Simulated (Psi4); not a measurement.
# GeH4O2 (SMILES [OH][GeH2][OH]) at SVWN5/cc-pVDZ

What is the energy change on altering one bond length of GeH4O2 at SVWN5/cc-pVDZ? 

The calculation is run with Psi4 1.11.

**1. The molecule**

GeH4O2: 7 atoms, total charge 0, spin state singlet. SMILES: `[OH][GeH2][OH]`. The shape is that of a PBE0-D4/def2-TZVP optimisation. This is one conformer, not always the lowest.

Bond lengths: O1–Ge2 1.776 Å, Ge2–O3 1.773 Å, O1–H4 0.959 Å, Ge2–H5 1.543 Å, Ge2–H6 1.525 Å, O3–H7 0.959 Å. Angles: O1–Ge2–O3 110.8°, O1–Ge2–H5 108.6°, O1–Ge2–H6 106.6°, O3–Ge2–H5 109.7°, O3–Ge2–H6 104.9°, Ge2–O1–H4 113.3°, Ge2–O3–H7 113.6°, H5–Ge2–H6 116.1°.

**2. The energy at SVWN5/cc-pVDZ**

calc.in

```
memory 2.2 GB

molecule system {
  0 1
  O     -1.491300    -0.416000    -0.173900
  Ge     0.023500     0.377000     0.305300
  O      1.347400    -0.798900     0.400600
  H     -1.634900    -0.418700    -1.122100
  H      0.363400     1.460500    -0.739100
  H     -0.172500     0.863100     1.737300
  H      1.625600    -1.135200    -0.453800
  units angstrom
  symmetry c1
}

set {
  basis cc-pVDZ
  puream true
  e_convergence 1e-09
  d_convergence 1e-08
  scf_type pk
  dft_radial_points 99
  dft_spherical_points 590
}

e_tot, wfn = energy("scf", dft_functional={"name": "SVWN5", "x_functionals": {"LDA_X": {}}, "c_functionals": {"LDA_C_VWN": {}}}, return_wfn=True)
oeprop(wfn, "WIBERG_LOWDIN_INDICES", "MULLIKEN_CHARGES", "LOWDIN_CHARGES")
```

Command:

```
psi4 calc.in calc.out -n 1
```

calc.out:

```text
[...]
  Running in c1 symmetry.
[...]
  Nuclear repulsion =  219.679499594560724
[...]
  Multiplicity = 1
[...]
  Nalpha       = 26
  Nbeta        = 26
[...]
    Number of basis functions: 75
[...]
   @RKS iter   1: -2224.82367645619252   -2.65282e+00   1.72750e-02 ADIIS/DIIS
[...]
   @RKS iter  11: -2225.60605848044406   -1.22782e-11   6.66787e-09 DIIS
[...]
    Orbital Energies [Eh]
    ---------------------
    Doubly Occupied:
       1A   -396.358269     2A    -49.130589     3A    -43.801879
       4A    -43.801744     5A    -43.801467     6A    -18.602601
       7A    -18.601713     8A     -5.977452     9A     -4.211953
      10A     -4.211077    11A     -4.209381    12A     -1.138941
      13A     -1.135490    14A     -1.131361    15A     -1.130064
      16A     -1.129945    17A     -0.895754    18A     -0.876069
      19A     -0.527862    20A     -0.435317    21A     -0.398350
      22A     -0.334633    23A     -0.295097    24A     -0.292295
      25A     -0.254399    26A     -0.248915
[...]
  @RKS Final Energy: -2225.60605848044406
   => Energetics <=
    Nuclear Repulsion Energy =            219.6794995945607241
    One-Electron Energy =               -3541.4492163554723447
    Two-Electron Energy =                1189.6033377826786364
    DFT Exchange-Correlation Energy =     -93.4396795022105948
    Empirical Dispersion Energy =           0.0000000000000000
    VV10 Nonlocal Energy =                  0.0000000000000000
    Total Energy =                      -2225.6060584804440623
[...]
 Multipole Moments:
 ------------------------------------------------------------------------------------
     Multipole            Electronic (a.u.)      Nuclear  (a.u.)        Total (a.u.)
 ------------------------------------------------------------------------------------
 L = 1.  Multiply by 2.5417464519 to convert [e a0] to [Debye]
 Dipole X            :          0.1873670           -0.0702225            0.1171445
 Dipole Y            :          2.6092436           -2.3478850            0.2613587
 Dipole Z            :          1.1314121           -2.0944336           -0.9630214
 Magnitude           :                                                    1.0047096
[...]
  Mulliken Charges: (a.u.)
   Center  Symbol    Alpha    Beta     Spin     Total
       1     O     4.17115  4.17115  0.00000 -0.34230
       2    GE    15.80055 15.80055  0.00000  0.39889
       3     O     4.16913  4.16913  0.00000 -0.33826
       4     H     0.41157  0.41157  0.00000  0.17685
       5     H     0.53204  0.53204  0.00000 -0.06409
       6     H     0.50402  0.50402  0.00000 -0.00803
       7     H     0.41153  0.41153  0.00000  0.17693
   Total alpha = 26.00000, Total beta = 26.00000, Total charge =  0.00000
  Lowdin Charges: (a.u.)
[...]
```

It took 9.9 s on 1 thread of AMD EPYC 9R45 (Zen 5), shared host; peak memory 0.68 GiB.

**3. The distorted shape, same level**

input.in

```
memory 2200 mb

molecule {
  O     -2.60106439    -0.78204426     1.10479436
  Ge     0.26149274     0.71650856     2.01035112
  O      2.76330116    -1.50562039     2.19044202
  H     -3.08951324    -0.79122833    -2.12046168
  H      0.90381065     2.76402681     0.03672116
  H     -0.10889358     1.63510443     4.71643893
  H      3.28902297    -2.14113529     0.57586002
  units au
  symmetry c1
  no_reorient
  no_com
}

set globals {
  basis                cc-pVDZ
  puream               true
  e_convergence        1e-09
  d_convergence        1e-08
  scf_type             pk
  dft_radial_points    99
  dft_spherical_points 590
}

e_tot, wfn = energy('scf', dft_functional={"name": "SVWN5", "x_functionals": {"LDA_X": {}}, "c_functionals": {"LDA_C_VWN": {}}}, return_wfn=True)
oeprop(wfn, 'MULLIKEN_CHARGES', 'QUADRUPOLE', 'LOWDIN_CHARGES')
print_variables()
```

Command:

```
psi4 -i input.in -o input.out -n 1
```

input.out (excerpt; [...] marks lines left out):

```text
[...]
  Running in c1 symmetry.
[...]
  Nuclear repulsion =  216.014853781291777
[...]
  Multiplicity = 1
[...]
  Nalpha       = 26
  Nbeta        = 26
[...]
    Number of basis functions: 75
[...]
   @RKS iter   1: -2224.55596447862445   -2.61943e+00   1.77110e-02 ADIIS/DIIS
[...]
   @RKS iter  14: -2225.47522316737650   -1.04592e-11   5.36342e-09 DIIS
[...]
  @RKS Final Energy: -2225.47522316737650
   => Energetics <=
    Nuclear Repulsion Energy =            216.0148537812917766
    One-Electron Energy =               -3534.3882270978197084
    Two-Electron Energy =                1186.1443579514161684
    DFT Exchange-Correlation Energy =     -93.2462078022645926
    Empirical Dispersion Energy =           0.0000000000000000
    VV10 Nonlocal Energy =                  0.0000000000000000
    Total Energy =                      -2225.4752231673764982
[...]
 Multipole Moments:
 ------------------------------------------------------------------------------------
     Multipole            Electronic (a.u.)      Nuclear  (a.u.)        Total (a.u.)
 ------------------------------------------------------------------------------------
 L = 1.  Multiply by 2.5417464519 to convert [e a0] to [Debye]
 Dipole X            :        -10.5346602           10.6600886            0.1254284
 Dipole Y            :         -5.8179677            6.0937243            0.2757566
 Dipole Z            :        -94.9372898           93.9016853           -1.0356045
 Magnitude           :                                                    1.0790044
 L = 2.  Multiply by 1.3450342976 to convert [e a0^2] to [Debye ang]
 Quadrupole XX       :       -162.2092313          138.5905603          -23.6186710
 Quadrupole XY       :         12.6517883          -13.2927318           -0.6409435
[...]
  Mulliken Charges: (a.u.)
   Center  Symbol    Alpha    Beta     Spin     Total
       1     O     4.19848  4.19848  0.00000 -0.39695
       2    GE    15.79628 15.79628  0.00000  0.40745
       3     O     4.16812  4.16812  0.00000 -0.33624
       4     H     0.39543  0.39543  0.00000  0.20914
       5     H     0.53104  0.53104  0.00000 -0.06208
       6     H     0.49954  0.49954  0.00000  0.00093
       7     H     0.41112  0.41112  0.00000  0.17776
   Total alpha = 26.00000, Total beta = 26.00000, Total charge = -0.00000
  Lowdin Charges: (a.u.)
[...]
```

It took 11 s on 1 thread of AMD EPYC 9R45 (Zen 5), shared host; peak memory 0.67 GiB.

**4. Outcome**

Level: SVWN5/cc-pVDZ.

| quantity | value |
| --- | --- |
| first shape: total energy | -2225.60606 Eh |
| first shape: dipole moment | 2.55 D |
| first shape: HOMO energy | -6.77 eV |
| first shape: LUMO energy | -0.27 eV |
| first shape: HOMO–LUMO gap | 6.50 eV |
| distorted shape: total energy | -2225.47522 Eh |
| distorted shape: dipole moment | 2.74 D |
| distorted shape: HOMO energy | -6.51 eV |
| distorted shape: LUMO energy | -4.61 eV |
| distorted shape: HOMO–LUMO gap | 1.90 eV |
| energy change with the O1–H4 bond stretched from 0.959 to 1.726 Å | 3.560 eV |

In words: One bond (distorted shape) is far stretched, which a spin-restricted single reference describes badly; a broken-symmetry solution may lie lower. With the O1–H4 bond stretched from 0.959 to 1.726 Å the energy rises by 3.56 eV (82 kcal/mol). The first shape isn't relaxed at this level, so the change isn't measured from a minimum. A restricted reference can't describe the breaking bond well at this length. With no_com the log's rotational constants are taken about the origin, not the centre of mass, so they aren't the molecule's.
